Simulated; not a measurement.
**HF/STO-3G run of C5H10S (SMILES C1CCSCC1)**

Aim: the electronic atomisation energy of C5H10S at HF/STO-3G, from 4 runs. 

The calculation is run with an electronic-structure code.

29 further runs of the same task are left out: 29 set aside as unsound or not needed. Runs told in other sessions of the task aren't counted.

### 1 The structure to begin with

C5H10S: 16 atoms, total charge 0, spin state singlet. SMILES: `C1CCSCC1`. Geometry: relaxed at PBE0-D4/def2-TZVP. This is one conformer, not always the lowest.

Bond lengths: C1–C2 1.523 Å, C2–C3 1.518 Å, C3–S4 1.805 Å, S4–C5 1.805 Å, C1–C6 1.523 Å, C5–C6 1.518 Å, C1–H7 1.094 Å, C1–H8 1.098 Å, C2–H9 1.095 Å, C2–H10 1.096 Å, C3–H11 1.092 Å, C3–H12 1.095 Å, C5–H13 1.095 Å, C5–H14 1.092 Å, C6–H15 1.096 Å, C6–H16 1.095 Å. Some angles: C1–C2–C3 112.6°, C2–C1–C6 113.2°, C2–C3–S4 112.7°, C3–S4–C5 98.0°, S4–C5–C6 112.7°, C1–C6–C5 112.6°, C1–C2–H9 109.7°, C1–C2–H10 109.5°, C3–C2–H9 109.0°, C3–C2–H10 108.9°.

### 2 A single-point energy at HF/STO-3G

Contents of job.yaml:

```yaml
crystal:
  periodic: [false, false, false]
  atoms:
    - {symbol: C, position_ang: [-0.398760, -0.017830, 1.126410]}
    - {symbol: C, position_ang: [1.071790, -0.296150, 0.844950]}
    - {symbol: C, position_ang: [1.296880, -0.907950, -0.526420]}
    - {symbol: S, position_ang: [0.739300, 0.163020, -1.867850]}
    - {symbol: C, position_ang: [-0.957030, 0.410440, -1.303460]}
    - {symbol: C, position_ang: [-1.031310, 0.934030, 0.119910]}
    - {symbol: H, position_ang: [-0.506890, 0.391650, 2.134830]}
    - {symbol: H, position_ang: [-0.950800, -0.966620, 1.117870]}
    - {symbol: H, position_ang: [1.643940, 0.634730, 0.917590]}
    - {symbol: H, position_ang: [1.467470, -0.976990, 1.606950]}
    - {symbol: H, position_ang: [2.358650, -1.083230, -0.711850]}
    - {symbol: H, position_ang: [0.786590, -1.874030, -0.605850]}
    - {symbol: H, position_ang: [-1.504860, -0.533680, -1.395820]}
    - {symbol: H, position_ang: [-1.401590, 1.116260, -2.008200]}
    - {symbol: H, position_ang: [-2.082070, 1.099260, 0.383240]}
    - {symbol: H, position_ang: [-0.531290, 1.907100, 0.167690]}
basis:
  gaussian:
    orbitals: STO-3G
total_charge: 0
hamiltonian:
  xc: hf
accuracy: high
output:
  orbitals: {seedname: orbitals}
```

Command:

```
$ dft run job.yaml --threads 1 --pin off --max-ram 3480MiB --events-out events.jsonl --progress --plain --runs-dir runs
```

Log:

```text
Warning: RAYON_NUM_THREADS=1 ignored (pool sized by the plan → 1); use --threads N
Functional definition: HF
  name "HF"
  exchange = exact_x
  correlation = 0
1016 factors; integrals over basis functions are off by at most 2.8e-9 eV
mean field evaluation 1: about -15945.7322 eV, gradient 2.1e1 eV
mean field evaluation 2: about -15946.1519 eV, gradient 2.0e1 eV
mean field evaluation 4: about -15947.9104 eV, gradient 1.4e0 eV
mean field evaluation 8: about -15947.9185 eV, gradient 2.1e-6 eV
mean field -15947.91847843 eV, -586.0751941949 hartree, gradient 8.6e-8 eV, S^2 0.000000; 0 other end points of the search recorded, 0 dependent functions left out
reference -15947.91847843 eV, -586.0751941949 hartree; 28, 28 occupied and 16, 16 virtual orbitals, 1016 factors
Total energy: -15947.91847843 eV, -586.0751941949 hartree
```

Wall time 0.92 s (1 thread of Arm Neoverse V1, shared host); peak memory 0.1 GiB.

### 3 The C atom

Contents of input.yaml:

```yaml
crystal:
  periodic: [false, false, false]
  atoms:
    - {symbol: C, position_ang: [0.000000, 0.000000, 0.000000]}
basis:
  gaussian:
    orbitals: STO-3G
total_charge: 0
magnetization:
  spin_polarized: true
  initial_magnetization: 2
hamiltonian:
  xc: hf
accuracy: high
```

Run the same way, it converges to -37.19839 Eh (log not shown).

### 4 The H atom

Contents of job.yaml:

```yaml
crystal:
  periodic: [false, false, false]
  atoms:
    - {symbol: H, position_ang: [0.000000, 0.000000, 0.000000]}
basis:
  gaussian:
    orbitals: STO-3G
magnetization:
  spin_polarized: true
  initial_magnetization: 1
hamiltonian:
  xc: hf
accuracy: high
```

Command:

```
$ dft run job.yaml --threads 1 --pin off --max-ram 3480MiB --events-out events.jsonl --progress --plain --runs-dir runs
```

Log:

```text
Warning: RAYON_NUM_THREADS=1 ignored (pool sized by the plan → 1); use --threads N
[... 4 set-up lines as earlier in the session ...]
1 factors; integrals over basis functions are off by at most 4.6e-10 eV
mean field evaluation 1: about -12.6963 eV, gradient 0.0e0 eV
mean field evaluation 2: about -12.6963 eV, gradient 0.0e0 eV
mean field -12.69633895 eV, -0.4665818504 hartree, gradient 0.0e0 eV, S^2 0.750000; 0 other end points of the search recorded, 0 dependent functions left out
reference -12.69633895 eV, -0.4665818504 hartree; 1, 0 occupied and 0, 1 virtual orbitals, 1 factors
Total energy: -12.69633895 eV, -0.4665818504 hartree
```

Run time: 0.04 s. Hardware: 1 thread of Arm Neoverse V1, shared host.

### 5 The S atom at the same level

Contents of run.yaml:

```yaml
basis:
  gaussian:
    orbitals: STO-3G
crystal:
  periodic: [false, false, false]
  atoms:
    - symbol: S
      position_ang: [0.000000, 0.000000, 0.000000]
magnetization:
  spin_polarized: true
  initial_magnetization: 2
hamiltonian:
  xc: hf
accuracy: high
```

Command:

```
$ dft run run.yaml --threads 1 --pin off --max-ram 3480MiB --events-out events.jsonl --progress --plain --runs-dir runs
```

Log:

```text
Warning: RAYON_NUM_THREADS=1 ignored (pool sized by the plan → 1); use --threads N
[... 4 set-up lines as earlier in the session ...]
42 factors; integrals over basis functions are off by at most 2.4e-9 eV
mean field evaluation 1: about -10697.6155 eV, gradient 9.4e-1 eV
mean field evaluation 2: about -10697.6169 eV, gradient 9.4e-1 eV
mean field evaluation 4: about -10697.6182 eV, gradient 5.4e-6 eV
mean field evaluation 8: about -10697.6182 eV, gradient 1.5e-3 eV
mean field -10697.61824501 eV, -393.1302193981 hartree, gradient 1.5e-9 eV, S^2 2.000000; 0 other end points of the search recorded, 0 dependent functions left out
reference -10697.61824501 eV, -393.1302193981 hartree; 9, 7 occupied and 0, 2 virtual orbitals, 42 factors
Total energy: -10697.61824501 eV, -393.1302193981 hartree
```

Run time: 0.04 s. Hardware: 1 thread of Arm Neoverse V1, shared host.

### 6 Summary of results

At HF/STO-3G:

```
                     quantity          value
       molecule: total energy  -586.07519 Eh
        molecule: HOMO energy       -6.51 eV
        molecule: LUMO energy       12.38 eV
      molecule: HOMO–LUMO gap       18.89 eV
         C atom: total energy   -37.19839 Eh
                 C atom: ⟨S²⟩          2.000
         H atom: total energy    -0.46658 Eh
                 H atom: ⟨S²⟩          0.750
         S atom: total energy  -393.13022 Eh
                 S atom: ⟨S²⟩          2.000
electronic atomisation energy      62.238 eV
```

**Reading.** Taking the molecule apart into free atoms costs 62.24 eV (6005 kJ/mol), before zero-point energy and without spin-orbit coupling. Hartree–Fock lacks the correlation of the bonding pairs, which as a rule makes this value much too low; in minimal bases other errors can mask that. In a minimal basis such a difference can be off by several eV, whatever the method.
